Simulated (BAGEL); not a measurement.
**BSiN2H5 (SMILES N[SiH]1BN1) at 3 levels**

We compute a comparison of 3 runs (HF/3-21G, HF/6-31G*, HF/cc-pVDZ) of BSiN2H5. 

The results are computed with BAGEL 1.2.2.

18 further runs of the same task are left out: 2 that didn't finish, 16 set aside as unsound or not needed.

### Step 1. Starting point

BSiN2H5: 9 atoms, total charge 0, spin state singlet. As SMILES, `N[SiH]1BN1`. The N1–Si2 distance was set to 2.553 Å, away from the relaxed value. At this shape a bond of the SMILES string is far longer than usual.

Bond lengths: Si2–B3 1.914 Å, Si2–N4 1.755 Å, B3–N4 1.389 Å, N1–H5 1.006 Å, N1–H6 1.005 Å, Si2–H7 1.482 Å, B3–H8 1.190 Å, N4–H9 1.011 Å. Angles: Si2–B3–N4 61.8°, B3–Si2–N4 44.2°, Si2–N4–B3 74.0°, Si2–B3–H8 163.8°, N4–B3–H8 134.4°, B3–Si2–H7 127.1°, N4–Si2–H7 113.4°, Si2–N4–H9 150.8°, B3–N4–H9 135.2°, H5–N1–H6 112.9°. A long bond or contact: N1–Si2 2.553 Å.

### Step 2. A single-point energy at HF/3-21G (density fitting with qzvpp-jkfit) (run 1)

input.json reads:

```json
{ "bagel" : [

{
  "title" : "molecule",
  "basis" : "3-21g",
  "df_basis" : "qzvpp-jkfit",
  "angstrom" : true,
  "geometry" : [
    { "atom" : "N", "xyz" : [   -1.086148,    2.294396,    0.062051 ] },
    { "atom" : "Si", "xyz" : [    0.258900,    0.175500,    0.530500 ] },
    { "atom" : "B", "xyz" : [   -0.233900,   -1.625800,    0.110200 ] },
    { "atom" : "N", "xyz" : [    0.650500,   -0.971600,   -0.738400 ] },
    { "atom" : "H", "xyz" : [   -0.669648,    3.209596,    0.056751 ] },
    { "atom" : "H", "xyz" : [   -2.010148,    2.283596,   -0.333449 ] },
    { "atom" : "H", "xyz" : [    1.441200,    0.620900,    1.305200 ] },
    { "atom" : "H", "xyz" : [   -0.741300,   -2.702400,    0.114400 ] },
    { "atom" : "H", "xyz" : [    1.134000,   -1.211600,   -1.592900 ] }
  ]
},
{ "title" : "hf" },
{ "title" : "print", "file" : "orbitals.molden", "orbitals" : true }

]}
```

Started as:

```console
BAGEL_NUM_THREADS=1 BAGEL input.json > input.out
```

Output:

```text
* using 1 threads per process

  ===============================================================
  ===============================================================

  *** Geometry ***

  { "atom" : "N", "xyz" : [     -2.052522,      4.335780,      0.117259 ] },
  { "atom" : "Si", "xyz" : [      0.489250,      0.331647,      1.002500 ] },
  { "atom" : "B", "xyz" : [     -0.442007,     -3.072317,      0.208248 ] },
[... 5 lines of this table left out ...]
  { "atom" : "H", "xyz" : [      2.142949,     -2.289592,     -3.010145 ] },

  Number of auxiliary basis functions:      447

  Since a DF basis is specified, we compute 2- and 3-index integrals:
    o Being stored without compression. Storage requirement is 0.009 GB

  Number of basis functions:       50
  Number of electrons      :       38

    * METHOD: MOLECULE                             0.15

  *** RHF ***

  === Nuclear Repulsion ===
   134.0614295130

      * DIIS with orbital gradients will be used.

  === RHF iteration (3-21g) ===
      0       -422.77271767          0.03466299           0.03
      1       -422.91180652          0.02400638           0.03
      2       -423.01853086          0.00234350           0.03
[... 14 lines of this table left out ...]
     17       -423.02170303          0.00000001           0.03
    * SCF iteration converged.

    * Permanent dipole moment:
           (   -0.620835,     0.606297,     0.404376) a.u.

    * METHOD: HF                                   0.60

    * METHOD: PRINT                                0.01

  ===============================================================
```

Run time: 0.89 s. Hardware: 1 thread of Arm Neoverse V1, shared host.

### Step 3. The energy at HF/6-31G(d) (density fitting with qzvpp-jkfit, spherical functions) (run 2)

input.json, as its differences from that of step 2:

```diff
@@ -4,3 +4,3 @@
   "title" : "molecule",
-  "basis" : "3-21g",
+  "basis" : "6-31gs.json",
   "df_basis" : "qzvpp-jkfit",
```

The basis set 6-31G* is read from a file made from the Basis Set Exchange's data (not shown).

Started as:

```console
BAGEL_NUM_THREADS=1 BAGEL input.json > input.out
```

Output:

```text
* using 1 threads per process

  ===============================================================
  ===============================================================

  *** Geometry ***

  { "atom" : "N", "xyz" : [     -2.052522,      4.335780,      0.117259 ] },
  { "atom" : "Si", "xyz" : [      0.489250,      0.331647,      1.002500 ] },
  { "atom" : "B", "xyz" : [     -0.442007,     -3.072317,      0.208248 ] },
[... 5 lines of this table left out ...]
  { "atom" : "H", "xyz" : [      2.142949,     -2.289592,     -3.010145 ] },

  Number of auxiliary basis functions:      447

  Since a DF basis is specified, we compute 2- and 3-index integrals:
    o Being stored without compression. Storage requirement is 0.018 GB

  Number of basis functions:       70
  Number of electrons      :       38

    * METHOD: MOLECULE                             0.20

  *** RHF ***

  === Nuclear Repulsion ===
   134.0614295130

      * DIIS with orbital gradients will be used.

  === RHF iteration (6-31gs.json) ===
      0       -424.91224289          0.03021833           0.04
      1       -425.09662327          0.02241246           0.04
      2       -425.28346443          0.00233384           0.04
[... 15 lines of this table left out ...]
     18       -425.28768397          0.00000001           0.04
    * SCF iteration converged.

    * Permanent dipole moment:
           (   -0.780769,     0.924104,     0.343956) a.u.

    * METHOD: HF                                   0.90

    * METHOD: PRINT                                0.01

  ===============================================================
```

It took 1.2 s on 1 thread of Arm Neoverse V1, shared host; peak memory 0.094 GiB.

### Step 4. A single-point energy at HF/cc-pVDZ (density fitting with qzvpp-jkfit) (run 3)

input.json reads:

```json
{ "bagel": [

{
  "title": "molecule",
  "basis": "cc-pvdz.json",
  "df_basis": "qzvpp-jkfit",
  "angstrom": true,
  "geometry": [
    { "atom": "N", "xyz": [   -1.086148,    2.294396,    0.062051 ] },
    { "atom": "Si", "xyz": [    0.258900,    0.175500,    0.530500 ] },
    { "atom": "B", "xyz": [   -0.233900,   -1.625800,    0.110200 ] },
    { "atom": "N", "xyz": [    0.650500,   -0.971600,   -0.738400 ] },
    { "atom": "H", "xyz": [   -0.669648,    3.209596,    0.056751 ] },
    { "atom": "H", "xyz": [   -2.010148,    2.283596,   -0.333449 ] },
    { "atom": "H", "xyz": [    1.441200,    0.620900,    1.305200 ] },
    { "atom": "H", "xyz": [   -0.741300,   -2.702400,    0.114400 ] },
    { "atom": "H", "xyz": [    1.134000,   -1.211600,   -1.592900 ] }
  ]
},
{
  "title": "hf"
},
{
  "title": "print",
  "file": "orbitals.molden",
  "orbitals": true
}

]}
```

The basis set cc-pVDZ is read from a file made from the Basis Set Exchange's data (not shown).

Started as:

```console
BAGEL_NUM_THREADS=1 BAGEL input.json > input.out
```

Output:

```text
* using 1 threads per process

  ===============================================================
  ===============================================================

  *** Geometry ***

  { "atom" : "N", "xyz" : [     -2.052522,      4.335780,      0.117259 ] },
  { "atom" : "Si", "xyz" : [      0.489250,      0.331647,      1.002500 ] },
  { "atom" : "B", "xyz" : [     -0.442007,     -3.072317,      0.208248 ] },
[... 5 lines of this table left out ...]
  { "atom" : "H", "xyz" : [      2.142949,     -2.289592,     -3.010145 ] },

  Number of auxiliary basis functions:      447

  Since a DF basis is specified, we compute 2- and 3-index integrals:
    o Being stored without compression. Storage requirement is 0.026 GB

  Number of basis functions:       85
  Number of electrons      :       38

    * METHOD: MOLECULE                             0.21

  *** RHF ***

  === Nuclear Repulsion ===
   134.0614295130

      * DIIS with orbital gradients will be used.

  === RHF iteration (cc-pvdz.json) ===
      0       -424.92420890          0.02333992           0.06
      1       -425.13332270          0.01816050           0.05
      2       -425.31528886          0.00200743           0.05
[... 14 lines of this table left out ...]
     17       -425.31958329          0.00000001           0.05
    * SCF iteration converged.

    * Permanent dipole moment:
           (   -0.794456,     0.897888,     0.367525) a.u.

    * METHOD: HF                                   1.12

    * METHOD: PRINT                                0.02

  ===============================================================
```

Run time: 1.5 s. Hardware: 1 thread of Arm Neoverse V1, shared host; peak memory 0.11 GiB.

### Step 5. Overview of the runs

| run | level | energy (Eh) | dipole moment (D) | HOMO energy (eV) | LUMO energy (eV) | wall time |
| --- | --- | --- | --- | --- | --- | --- |
| 1 | HF/3-21G (density fitting with qzvpp-jkfit) | -423.021703 | 2.43 | -8.63 | 2.38 | 0.89 s |
| 2 | HF/6-31G* (density fitting with qzvpp-jkfit, spherical functions) | -425.287684 | 3.20 | -8.64 | 2.18 | 1.2 s |
| 3 | HF/cc-pVDZ (density fitting with qzvpp-jkfit) | -425.319583 | 3.19 | -8.69 | 2.10 | 1.5 s |

### Step 6. Outcome

| quantity | value |
| --- | --- |
| run 3: total energy | -425.31958 Eh |
| run 3: dipole moment | 3.19 D |
| run 3: HOMO energy | -8.69 eV |
| run 3: LUMO energy | 2.10 eV |
| run 3: HOMO–LUMO gap | 10.79 eV |

**Reading.** The dipole moment (its size) runs from 2.43 D (HF/3-21G) to 3.20 D (HF/6-31G*). The HOMO–LUMO gap runs from 10.79 eV (HF/cc-pVDZ) to 11.01 eV (HF/3-21G). All runs together took 3.6 s, the longest 1.5 s.
